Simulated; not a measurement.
**In2C: a trial structure relaxed**

Where does In2C go from the start given, Cr2B type (I4/mcm, No. 140)?

Computed with an electronic-structure code (DFT PBE, scalar-relativistic, plane waves, PAW, unless a step's input says otherwise).

1 further run of the same task is left out (set aside as unsound or not needed).

## (1) The structure to begin with

It takes space group I4/mcm (No. 140, tetragonal). Conventional cell: a = 6.486 Å, b = 6.486 Å, c = 5.399 Å, α = 90.00°, β = 90.00°, γ = 90.00°. In (site symmetry m2m) is surrounded by 4 C at 2.77 Å and 3 In at 3.06 to 3.10 Å. C (site symmetry 422) is surrounded by 2 C at 2.70 Å and 8 In at 2.77 Å.

Structure file:

```
CELL_PARAMETERS angstrom
-3.24300 3.24300 2.69947
3.24300 -3.24300 2.69947
3.24300 3.24300 -2.69947
ATOMIC_POSITIONS crystal
In 0.66700 0.16700 0.83400
In 0.16700 0.33300 0.50000
In 0.33300 0.83300 0.16600
In 0.83300 0.66700 0.50000
C 0.25000 0.25000 0.00000
C 0.75000 0.75000 0.00000
```

## (2) Quick check of gap, pressure and forces

input.yaml reads:

```yaml
crystal:
  lattice:
    - [-3.2429973445, 3.2429973445, 2.6994747423]
    - [3.2429973445, -3.2429973445, 2.6994747423]
    - [3.2429973445, 3.2429973445, -2.6994747423]
  atoms:
    - { symbol: In, position: [0.667, 0.167, 0.834] }
    - { symbol: In, position: [0.167, 0.333, 0.5] }
    - { symbol: In, position: [0.333, 0.833, 0.166] }
    - { symbol: In, position: [0.833, 0.667, 0.5] }
    - { symbol: C, position: [0.25, 0.25, 0.0] }
    - { symbol: C, position: [0.75, 0.75, 0.0] }
basis:
  ecutwfc: 420
kpoints:
  mp_grid: { grid: [4, 4, 4] }
hamiltonian:
  xc: pbe
scf:
  occupations: { method: gaussian, width: 0.1 }
  lower_state_search: "off"
output:
  forces: true
  stress: true
  eigenvalues: true
```

On the command line:

```console
dft run input.yaml --threads 1 --pin off --max-ram 2560MiB --backend cpu --events-out ev --progress --plain --runs-dir out
```

The program printed (excerpt; [...] marks lines left out):

```text
[...]
SCF converged after 6 iterations
Free energy (F): -22885.120823 eV
[...]
E sigma→0 (E₀):  -22885.118374 eV
Entropy (-TS):   -0.004897 eV (-0.816 meV/atom)
Fermi energy:    10.717499 eV
[...]
--- Forces (eV/Å), atoms counted from 1 ---
  atom   1  In     0.09711076     0.09711076     0.00000000
  atom   2  In    -0.09711076     0.09711076    -0.00000000
  atom   3  In    -0.09711076    -0.09711076    -0.00000000
  atom   4  In     0.09711076    -0.09711076     0.00000000
  atom   5  C     -0.00000000     0.00000000    -0.00000000
  atom   6  C      0.00000000     0.00000000     0.00000000
[...]
--- Stress (GPa, compression-positive) ---
       -5.606637       0.000000       0.000000
        0.000000      -5.606637       0.000000
        0.000000      -0.000000       4.175495
  P = ⅓ Tr σ = -2.3459 GPa (-23.459 kbar)
--- Band table (eV; the first three rows and the last of 13) ---
[...]
```

It took 9.6 s on 1 thread of AMD EPYC (Zen 3), shared host; peak memory 0.37 GiB.

From the probe: pressure -2.3 GPa, largest force 0.14 eV/Å, gap on this mesh none (metal). The gap decides the next run's mesh: 10×10×10 points.

## (3) Full relaxation

Changes to input.yaml since step 2:

```diff
@@ -15,3 +15,3 @@
 kpoints:
-  mp_grid: { grid: [4, 4, 4] }
+  mp_grid: { grid: [10, 10, 10] }
 hamiltonian:
@@ -20,3 +20,2 @@
   occupations: { method: gaussian, width: 0.1 }
-  lower_state_search: "off"
 output:
@@ -25 +24,6 @@
   eigenvalues: true
+relax:
+  adjacent_minimum: "off"
+  f_tol: 0.01
+  max_steps: 80
+  cell: { stress_tol: 0.05 }
```

On the command line:

```console
dft run input.yaml --threads 1 --pin off --max-ram 2560MiB --backend cpu --events-out ev --progress --plain --runs-dir out
```

The program printed:

```text
Warning: RAYON_NUM_THREADS=1 ignored (pool sized by the plan → 1); use --threads N
Engine: dft, x86_64-unknown-linux-gnu
Pseudopotentials: kind: paw
Pseudopotential: In, paw, valence charge 13, recommended cutoff 420 eV (normal), In.paw
Pseudopotential: C, paw, valence charge 4, recommended cutoff 420 eV (normal), C.paw
Functional definition: PBE
  parameter kappa = 0.804
  parameter beta = 0.06672455060314922
  exchange = pbe_x(kappa = kappa, mu = beta*pi^2/3)
  correlation = pbe_c(beta = beta)
Crystal: 6 atoms, lattice volume = 113.562 Å³
Basis set: ecut = 420 eV, 2193 PW (Γ), exchange–correlation on 72×72×72 points (8 copies of the dense FFT grid, shifted against one another)
Bands: 36, of which v1, the nominal top of the filled ones, is band 30 counted from 1 (29 counted from 0)
Symmetry: 16 space group operations
Space group: I4/mcm (ITA 140), of the structure as read, at distance tolerance 4.8e-5 Å
k-points: 102 of 1000
Non-local potential: In, projectors of the file, l = 0: 2, l = 1: 2, l = 2: 2, l = 3: 2
Non-local potential: C, projectors of the file, l = 0: 2, l = 1: 2, l = 2: 1
PAW form: soft (Blöchl's): semilocal exchange-correlation on the pseudo side does not see the compensation charge
PAW one-centre angular grid: In, 590 points (default); XC on 64 Gauss nodes
PAW one-centre angular grid: C, 110 points (default); XC on 64 Gauss nodes
Initial density: superposition of atomic densities (neutral atoms: chi_scale 0, normalization atom), corrected by the library's trained network
Initial wavefunctions: pseudopotential atomic-orbital guess
Functional: x = pbe(κ = 0.804, μ = 0.2195149727645171), c = pbe(β = 0.06672455060314922)
SCF iter   1: F=—  HF=-22885.025757 eV  |F-HF|=—  |Δ(HF+E_count)|=         —  Δρ=2.35e-3  dr2=8.12e-3  ethr=1.77e-3  ⟨swp⟩=5.8  Hψ=14092  notcnv=0
preconditioner: auto → Kerker (q_TF=auto, 2.453 Å⁻¹)  [metal: Δε(μ)=0.028 eV  Ē_g=13.288 eV  σ=0.100 eV  W_gap=0.16  n_scr=18 (ndim 8)  ℏωp=27.0 eV  f_vac=0.000  D(μ)=2.12/eV (n_scr^D=12)]
SCF iter   2: F=—  HF=-22885.020378 eV  |F-HF|=—  |Δ(HF+E_count)|=   5.38e-3  Δρ=1.14e-3  dr2=3.20e-3  ethr=1.35e-5  ⟨swp⟩=2.0  Hψ=6190  notcnv=0
SCF iter   3: F=—  HF=-22885.019897 eV  |F-HF|=—  |Δ(HF+E_count)|=   4.81e-4  Δρ=6.68e-4  dr2=5.70e-4  ethr=5.33e-6  ⟨swp⟩=2.1  Hψ=6413  notcnv=0
SCF iter   4: F=—  HF=-22885.019775 eV  |F-HF|=—  |Δ(HF+E_count)|=   1.22e-4  Δρ=2.57e-4  dr2=6.34e-5  ethr=9.50e-7  ⟨swp⟩=3.0  Hψ=6679  notcnv=0
SCF iter   5: F=—  HF=-22885.019743 eV  |F-HF|=—  |Δ(HF+E_count)|=   3.16e-5  Δρ=6.20e-5  dr2=3.19e-6  ethr=1.06e-7  ⟨swp⟩=2.0  Hψ=6586  notcnv=0
SCF iter   6: F=—  HF=-22885.019743 eV  |F-HF|=—  |Δ(HF+E_count)|=   4.24e-7  Δρ=2.36e-5  dr2=4.09e-7  ethr=5.31e-9  ⟨swp⟩=2.2  Hψ=6628  notcnv=0
SCF iter   7: F=-22885.019743 eV  HF=-22885.019743 eV  |F-HF|=1.34e-9  |Δ(HF+E_count)|=   1.54e-7  Δρ=1.97e-6  dr2=3.90e-9  ethr=1.67e-10  ⟨swp⟩=7.4  Hψ=13896  notcnv=0
SCF 1 converged in 7 iterations: F = -22885.019743 eV  dr2 = 3.90e-9
relax step   1: F+E_penalty+E_count = -22885.01974290 eV  Δ(F+E_penalty+E_count) = +0.000e0 eV  max|allowed force component| = 5.416e-2 eV/Å  Δτ_max = 0.0000 Å  P = -1.682 GPa  Ω = 113.562 Å³  (7 SCF iters, dr2 threshold 1.00e-7 eV, accepted)
Crystal: 6 atoms, lattice volume = 107.805 Å³
Basis set: ecut = 420 eV, 2105 PW (Γ), exchange–correlation on 72×72×72 points (8 copies of the dense FFT grid, shifted against one another)
Initial density: handed on by an earlier stage of this run
Initial wavefunctions: those handed on with the density
iter 1 solved again at ethr=4.20e-4 eV; its pass at ethr=3.10e-3 eV (dr2=2.52e-1 eV) is discarded
SCF iter   1: F=—  HF=-22885.315429 eV  |F-HF|=—  |Δ(HF+E_count)|=         —  Δρ=1.07e-2  dr2=2.52e-1  ethr=4.20e-4  ⟨swp⟩=1.0  Hψ=22266  notcnv=0
preconditioner: auto → Kerker (q_TF=auto, 2.474 Å⁻¹)  [metal: Δε(μ)=0.003 eV  Ē_g=13.420 eV  σ=0.100 eV  W_gap=0.02  n_scr=18 (ndim 8)  ℏωp=27.7 eV  f_vac=0.000  D(μ)=2.68/eV (n_scr^D=16)]
SCF iter   2: F=—  HF=-22885.284118 eV  |F-HF|=—  |Δ(HF+E_count)|=   3.13e-2  Δρ=5.43e-3  dr2=6.91e-2  ethr=4.19e-4  ⟨swp⟩=1.2  Hψ=3696  notcnv=0
SCF iter   3: F=—  HF=-22885.272162 eV  |F-HF|=—  |Δ(HF+E_count)|=   1.20e-2  Δρ=8.09e-4  dr2=9.90e-4  ethr=1.15e-4  ⟨swp⟩=2.0  Hψ=4324  notcnv=0
SCF iter   4: F=—  HF=-22885.272000 eV  |F-HF|=—  |Δ(HF+E_count)|=   1.61e-4  Δρ=1.68e-4  dr2=3.48e-5  ethr=1.65e-6  ⟨swp⟩=2.0  Hψ=4702  notcnv=0
SCF iter   5: F=—  HF=-22885.272001 eV  |F-HF|=—  |Δ(HF+E_count)|=   6.67e-7  Δρ=5.78e-5  dr2=3.80e-6  ethr=5.81e-8  ⟨swp⟩=2.4  Hψ=6689  notcnv=0
SCF iter   6: F=-22885.272001 eV  HF=-22885.272001 eV  |F-HF|=1.08e-7  |Δ(HF+E_count)|=   1.78e-7  Δρ=1.18e-5  dr2=2.48e-7  ethr=1.00e-9  ⟨swp⟩=6.9  Hψ=16842  notcnv=0
SCF 2 converged in 6 iterations: F = -22885.272001 eV  dr2 = 2.48e-7
relax step   2: F+E_penalty+E_count = -22885.27200053 eV  Δ(F+E_penalty+E_count) = -2.523e-1 eV  max|allowed force component| = 2.862e-2 eV/Å  Δτ_max = 0.0447 Å  P = +1.630 GPa  Ω = 107.805 Å³  energy of the carried Pulay correction = +4.894e-3 eV  (6 SCF iters, dr2 threshold 6.00e-7 eV, accepted)
Crystal: 6 atoms, lattice volume = 110.729 Å³
Basis set: ecut = 420 eV, 2177 PW (Γ), exchange–correlation on 72×72×72 points (8 copies of the dense FFT grid, shifted against one another)
iter 1 solved again at ethr=1.19e-5 eV; its pass at ethr=3.10e-3 eV (dr2=7.12e-3 eV) is discarded
SCF iter   1: F=—  HF=-22885.361187 eV  |F-HF|=—  |Δ(HF+E_count)|=         —  Δρ=2.18e-3  dr2=7.12e-3  ethr=1.19e-5  ⟨swp⟩=1.9  Hψ=21819  notcnv=0
preconditioner: auto → Kerker (q_TF=auto, 2.463 Å⁻¹)  [metal: Δε(μ)=0.021 eV  Ē_g=13.445 eV  σ=0.100 eV  W_gap=0.12  n_scr=18 (ndim 8)  ℏωp=27.3 eV  f_vac=0.000  D(μ)=1.94/eV (n_scr^D=12)]
SCF iter   2: F=—  HF=-22885.360371 eV  |F-HF|=—  |Δ(HF+E_count)|=   8.16e-4  Δρ=1.37e-3  dr2=3.32e-3  ethr=1.19e-5  ⟨swp⟩=1.0  Hψ=3672  notcnv=0
SCF iter   3: F=—  HF=-22885.359595 eV  |F-HF|=—  |Δ(HF+E_count)|=   7.76e-4  Δρ=2.85e-4  dr2=8.90e-5  ethr=5.53e-6  ⟨swp⟩=2.0  Hψ=4672  notcnv=0
SCF iter   4: F=—  HF=-22885.359591 eV  |F-HF|=—  |Δ(HF+E_count)|=   4.38e-6  Δρ=5.99e-5  dr2=4.35e-6  ethr=1.48e-7  ⟨swp⟩=2.8  Hψ=6709  notcnv=0
iter 5 did not close the SCF: its close was put off for the readings that it lacked (scf_convergence_deferred on its scf_iter line)
SCF iter   5: F=-22885.359590 eV  HF=-22885.359590 eV  |F-HF|=3.20e-8  |Δ(HF+E_count)|=   2.13e-7  Δρ=1.76e-5  dr2=3.43e-7  ethr=7.24e-9  ⟨swp⟩=2.0  Hψ=6593  notcnv=0
SCF iter   6: F=-22885.359590 eV  HF=-22885.359590 eV  |F-HF|=1.59e-9  |Δ(HF+E_count)|=   7.88e-8  Δρ=4.35e-6  dr2=2.76e-8  ethr=5.72e-10  ⟨swp⟩=3.1  Hψ=12255  notcnv=0
SCF 3 converged in 6 iterations: F = -22885.359590 eV  dr2 = 2.76e-8
relax step   3: F+E_penalty+E_count = -22885.35959041 eV  Δ(F+E_penalty+E_count) = -8.759e-2 eV  max|allowed force component| = 5.813e-2 eV/Å  Δτ_max = 0.0015 Å  P = -0.585 GPa  Ω = 110.729 Å³  energy of the carried Pulay correction = +2.377e-3 eV  (6 SCF iters, dr2 threshold 6.00e-7 eV, accepted)
[... from here on, the SCF cycles and remarks between the steps are left out ...]
relax step   4: F+E_penalty+E_count = -22885.38925439 eV  Δ(F+E_penalty+E_count) = -2.966e-2 eV  max|allowed force component| = 7.356e-2 eV/Å  Δτ_max = 0.0801 Å  P = -0.535 GPa  Ω = 110.461 Å³  energy of the carried Pulay correction = +2.605e-3 eV  (6 SCF iters, dr2 threshold 6.00e-7 eV, accepted)
relax step   5: F+E_penalty+E_count = -22885.39632105 eV  Δ(F+E_penalty+E_count) = -7.067e-3 eV  max|allowed force component| = 3.225e-2 eV/Å  Δτ_max = 0.0345 Å  P = +0.335 GPa  Ω = 108.829 Å³  energy of the carried Pulay correction = +4.006e-3 eV  (6 SCF iters, dr2 threshold 6.00e-7 eV, accepted)
relax step   6: F+E_penalty+E_count = -22885.39786695 eV  Δ(F+E_penalty+E_count) = -1.546e-3 eV  max|allowed force component| = 4.164e-3 eV/Å  Δτ_max = 0.0064 Å  P = -0.033 GPa  Ω = 109.490 Å³  energy of the carried Pulay correction = +3.436e-3 eV  (6 SCF iters, dr2 threshold 6.00e-7 eV, accepted)
relax step   7: F+E_penalty+E_count = -22885.39795969 eV  Δ(F+E_penalty+E_count) = -9.274e-5 eV  max|allowed force component| = 4.631e-4 eV/Å  Δτ_max = 0.0009 Å  P = +0.001 GPa  Ω = 109.422 Å³  energy of the carried Pulay correction = +3.494e-3 eV  (6 SCF iters, dr2 threshold 7.37e-9 eV, accepted)
relax step   8: F+E_penalty+E_count = -22885.41267137 eV  Δ(F+E_penalty+E_count) = -1.471e-2 eV  max|allowed force component| = 9.599e-4 eV/Å  Δτ_max = 0.0000 Å  P = +0.147 GPa  Ω = 109.422 Å³  stress off target by 5.52e-1 GPa  SCF on the basis re-selected at this cell (its energy is not comparable with the rows above)  (6 SCF iters)
relax step   9: F+E_penalty+E_count = -22885.41586948 eV  Δ(F+E_penalty+E_count) = -3.198e-3 eV  max|allowed force component| = 9.962e-3 eV/Å  Δτ_max = 0.0092 Å  P = -0.018 GPa  Ω = 109.675 Å³  energy of the carried Pulay correction = -1.667e-4 eV  (6 SCF iters, dr2 threshold 6.00e-7 eV, accepted)
relax step  10: F+E_penalty+E_count = -22885.41637884 eV  Δ(F+E_penalty+E_count) = -5.094e-4 eV  max|allowed force component| = 1.679e-3 eV/Å  Δτ_max = 0.0098 Å  P = +0.196 GPa  Ω = 109.402 Å³  energy of the carried Pulay correction = +8.319e-5 eV  (8 SCF iters, accepted)
relax step  11: F+E_penalty+E_count = -22885.41632253 eV  Δ(F+E_penalty+E_count) = +5.632e-5 eV  max|allowed force component| = 9.375e-4 eV/Å  Δτ_max = 0.0015 Å  P = +0.006 GPa  Ω = 109.700 Å³  energy of the carried Pulay correction = -1.658e-4 eV  (6 SCF iters, dr2 threshold 1.02e-7 eV, accepted)
iter 1 solved again at ethr=1.95e-7 eV; its pass at ethr=3.10e-3 eV (dr2=1.17e-4 eV) is discarded
SCF iter   1: F=—  HF=-22885.416713 eV  |F-HF|=—  |Δ(HF+E_count)|=         —  Δρ=4.78e-5  dr2=3.51e-7  ethr=1.95e-7  ⟨swp⟩=2.9  Hψ=23782  notcnv=0
preconditioner: auto → Kerker (q_TF=auto, 2.467 Å⁻¹)  [metal: Δε(μ)=0.019 eV  Ē_g=13.613 eV  σ=0.100 eV  W_gap=0.11  n_scr=18 (ndim 8)  ℏωp=27.5 eV  f_vac=0.000  D(μ)=2.60/eV (n_scr^D=14)]
SCF iter   2: F=—  HF=-22885.416717 eV  |F-HF|=—  |Δ(HF+E_count)|=   3.74e-6  Δρ=2.56e-5  dr2=1.00e-7  ethr=5.85e-10  ⟨swp⟩=2.0  Hψ=6085  notcnv=0
SCF iter   3: F=—  HF=-22885.416717 eV  |F-HF|=—  |Δ(HF+E_count)|=   6.63e-7  Δρ=1.34e-6  dr2=7.42e-10  ethr=1.67e-10  ⟨swp⟩=2.5  Hψ=6473  notcnv=0
SCF iter   4: F=—  HF=-22885.416717 eV  |F-HF|=—  |Δ(HF+E_count)|=  7.86e-10  Δρ=3.63e-7  dr2=1.25e-10  ethr=1.24e-12  ⟨swp⟩=2.5  Hψ=6720  notcnv=0
iter 5 did not close the SCF: its close was put off for the readings that it lacked (scf_convergence_deferred on its scf_iter line)
SCF iter   5: F=-22885.416717 eV  HF=-22885.416717 eV  |F-HF|=7.28e-12  |Δ(HF+E_count)|=  7.28e-12  Δρ=7.50e-8  dr2=1.29e-11  ethr=1.00e-12  ⟨swp⟩=1.0  Hψ=3672  notcnv=0
SCF iter   6: F=-22885.416717 eV  HF=-22885.416717 eV  |F-HF|=1.46e-11  |Δ(HF+E_count)|=  7.28e-12  Δρ=2.11e-8  dr2=5.21e-13  ethr=1.00e-12  ⟨swp⟩=2.9  Hψ=11267  notcnv=0
SCF 12 converged in 6 iterations: F = -22885.416717 eV  dr2 = 5.21e-13
relax step  12: F+E_penalty+E_count = -22885.41671733 eV  Δ(F+E_penalty+E_count) = -3.948e-4 eV  max|allowed force component| = 1.007e-3 eV/Å  Δτ_max = 0.0000 Å  P = +0.007 GPa  Ω = 109.700 Å³  stress off target by 2.60e-2 GPa  SCF on the basis re-selected at this cell (its energy is not comparable with the rows above)  (6 SCF iters)
basis re-selected at this cell: Δ(F+E_penalty+E_count) = -3.948e-4 eV, ΔP = +0.001 GPa vs the last step (what re-selecting the basis moved, of the pressure what is left beyond the Pulay correction that the steps carried, after the strain that the cell walked since its last selection, with what the two solves' SCF thresholds leave and, on support functions, any second-order correction that the steps lacked; it is no measure of the basis error at this ecutwfc). This SCF's stress stands 2.60e-2 GPa from its target on what of the cell is left free (relax.cell.stress_tol is 5.00e-2 GPa) and its largest allowed force component is 1.01e-3 eV/Å (relax.f_tol is 1.00e-2 eV/Å): within both
SCF converged after 6 iterations
Free energy (F): -22885.416717 eV
Harris-Foulkes:  -22885.416717 eV  (|F-HF|=1.46e-11)
Internal energy: -22885.403693 eV  (E = F + TS)
E sigma→0 (E₀):  -22885.410205 eV
Entropy (-TS):   -0.013024 eV (-2.171 meV/atom)
Fermi energy:    11.236282 eV
--- Per-component energies (eV) ---
  E_band       = -7.341843
  E_kinetic    = 1128.316241
  E_local      = -4199.500432  (includes V_loc(G=0)·N_el)
  E_nonlocal   = 1524.301822
  E_hartree    = 1635.137874
  E_xc         = -954.108288
  E_vxc        = -511.881669  (∫ρ·V_xc dr)
  E_paw        = -16812.803181  (= ΣΔE_a)
  E_vpaw       = -1218.853655  (= ΣTr[D̂ρ^β])
  E_aug_tail   = 0.000105  (compensation charges beyond the density's cutoff)
  E_ewald      = -5206.747834
  E_smearing   = -0.013024  (= −TS)
  E_closure    = 0.000000  (closes the sum)
  Σ components = -22885.416717   (vs F -22885.416717, Δ=0.00e0)
--- Forces (eV/Å), atoms counted from 1 ---
  atom   1  In     0.00100665     0.00100665     0.00000000
  atom   2  In    -0.00100665     0.00100665    -0.00000000
  atom   3  In    -0.00100665    -0.00100665     0.00000000
  atom   4  In     0.00100665    -0.00100665    -0.00000000
  atom   5  C      0.00000000    -0.00000000     0.00000000
  atom   6  C      0.00000000     0.00000000     0.00000000
  max |Σ_I F_I| component: 3.47e-18 eV/Å
--- Stress (GPa, compression-positive) ---
       -0.001979       0.000000      -0.000000
        0.000000      -0.001979       0.000000
       -0.000000       0.000000       0.026031
  P = ⅓ Tr σ = 0.0074 GPa (0.074 kbar)
--- Band table (eV; the first three rows and the last of 102) ---
  k-point 0: bands = ["-3.7992", "-3.7919", "-3.6647", "-3.6647", "-3.6457", "-3.6370", "-3.5941", "-3.5016", "-3.4317", "-3.4317", "-3.3361", "-3.2959", "-3.2778", "-3.2778", "-3.2363", "-3.2363", "-3.2215", "-3.1111", "-3.1111", "-3.0847", "-0.8800", "3.0322", "6.6381", "6.8752", "8.1616", "8.1616", "8.1719", "8.1719", "8.6968", "9.0601", "9.0601", "10.2441", "11.2531", "12.6279", "15.7821", "15.7821"]
  k-point 1: bands = ["-3.8201", "-3.7787", "-3.6908", "-3.6632", "-3.6302", "-3.5853", "-3.5853", "-3.4946", "-3.4350", "-3.4289", "-3.3524", "-3.2990", "-3.2902", "-3.2655", "-3.2454", "-3.2407", "-3.2281", "-3.1224", "-3.1214", "-3.0657", "-0.8128", "2.9619", "6.1409", "6.6335", "8.0178", "8.0777", "8.1629", "8.2167", "8.3622", "9.4698", "9.9548", "10.8671", "11.2985", "12.8313", "14.7500", "15.5312"]
  k-point 2: bands = ["-3.8523", "-3.7413", "-3.6845", "-3.6696", "-3.6103", "-3.5536", "-3.5444", "-3.4795", "-3.4412", "-3.4223", "-3.3634", "-3.3328", "-3.2950", "-3.2596", "-3.2585", "-3.2541", "-3.2400", "-3.1442", "-3.1326", "-3.0440", "-0.6151", "2.7910", "5.1322", "6.1987", "7.3780", "7.8570", "8.3005", "8.3698", "8.8877", "10.3982", "11.2171", "11.4180", "12.0328", "13.3632", "13.7428", "14.9459"]
  k-point 101: bands = ["-3.7505", "-3.6432", "-3.6432", "-3.5888", "-3.5582", "-3.5288", "-3.5288", "-3.5272", "-3.5107", "-3.4360", "-3.3840", "-3.3385", "-3.3385", "-3.2533", "-3.2533", "-3.2244", "-3.2244", "-3.2149", "-3.1606", "-3.1475", "0.9609", "1.5892", "3.8709", "4.8043", "4.8043", "6.0849", "10.6470", "10.6470", "10.7500", "11.6236", "12.1799", "13.4541", "13.4541", "13.7863", "14.4344", "14.7409"]
--- Relaxed structure (10 steps of the walk, 10 accepted, 2 SCFs on fresh bases) ---
  F+E_penalty+E_count = -22885.41671733 eV   max|allowed force component| = 1.007e-3 eV/Å   (the final SCF, on the basis selected at the relaxed cell)
  cell:  # Å, volume = 109.6998 Å³
    - [-2.950459421040001, 2.950459421040001, 3.1504064181471247]
    - [2.950459421040001, -2.950459421040001, 3.1504064181471247]
    - [2.950459421040001, 2.950459421040001, -3.1504064181471247]
  atoms:
    - { symbol: In, position: [0.67986469961258, 0.17986469961257986, 0.8597293992251599] }
    - { symbol: In, position: [0.17986469961257986, 0.3201353003874201, 0.4999999999999999] }
    - { symbol: In, position: [0.3201353003874201, 0.8201353003874199, 0.14027060077484008] }
    - { symbol: In, position: [0.8201353003874201, 0.6798646996125801, 0.4999999999999999] }
    - { symbol: C, position: [0.25, 0.25, -5.572016961018439e-20] }
    - { symbol: C, position: [0.7500000000000001, 0.7500000000000001, -5.572016961018425e-20] }
```

Run time: 9.9 min. Hardware: 1 thread of AMD EPYC (Zen 3), shared host; peak memory 0.6 GiB.

Relaxation path:

| step | energy from step 1 (eV/cell) | largest force component (eV/Å) | pressure (GPa) | volume (Å³) |
| --- | --- | --- | --- | --- |
| 1 | 0.0000 | 0.0542 | -1.68 | 113.56 |
| 2 | -0.2523 | 0.0286 | 1.63 | 107.81 |
| 3 | -0.3398 | 0.0581 | -0.59 | 110.73 |
| 4 | -0.3695 | 0.0736 | -0.54 | 110.46 |
| 5 | -0.3766 | 0.0323 | 0.33 | 108.83 |
| 6 | -0.3781 | 0.0042 | -0.03 | 109.49 |
| 7 | -0.3782 | 0.0005 | 0.00 | 109.42 |
| 8 | -0.3929 | 0.0010 | 0.15 | 109.42 |
| 9 | -0.3961 | 0.0100 | -0.02 | 109.68 |
| 10 | -0.3966 | 0.0017 | 0.20 | 109.40 |
| 11 | -0.3966 | 0.0009 | 0.01 | 109.70 |
| 12 | -0.3970 | 0.0010 | 0.01 | 109.70 |

Step 1 is the start. Steps 8, 12 each repeat the geometry before them on a plane-wave basis chosen anew, so the energy can jump there without any move.

Lengths and angles in the start's conventional setting:

|  | before | after | change |
| --- | --- | --- | --- |
| a (Å) | 6.486 | 5.901 | -9.0 % |
| b (Å) | 6.486 | 5.901 | -9.0 % |
| c (Å) | 5.399 | 6.301 | +16.7 % |
| volume (Å³/atom) | 18.93 | 18.28 | -3.4 % |
| shortest distance (Å) | 2.699 | 2.679 | -0.8 % |
| space group (0.01 Å) | I4/mcm | I4/mcm | same |

The run keeps the 16 symmetry operations of the start, so it could not have lowered the symmetry.

(Continued in part 2 of 2.)
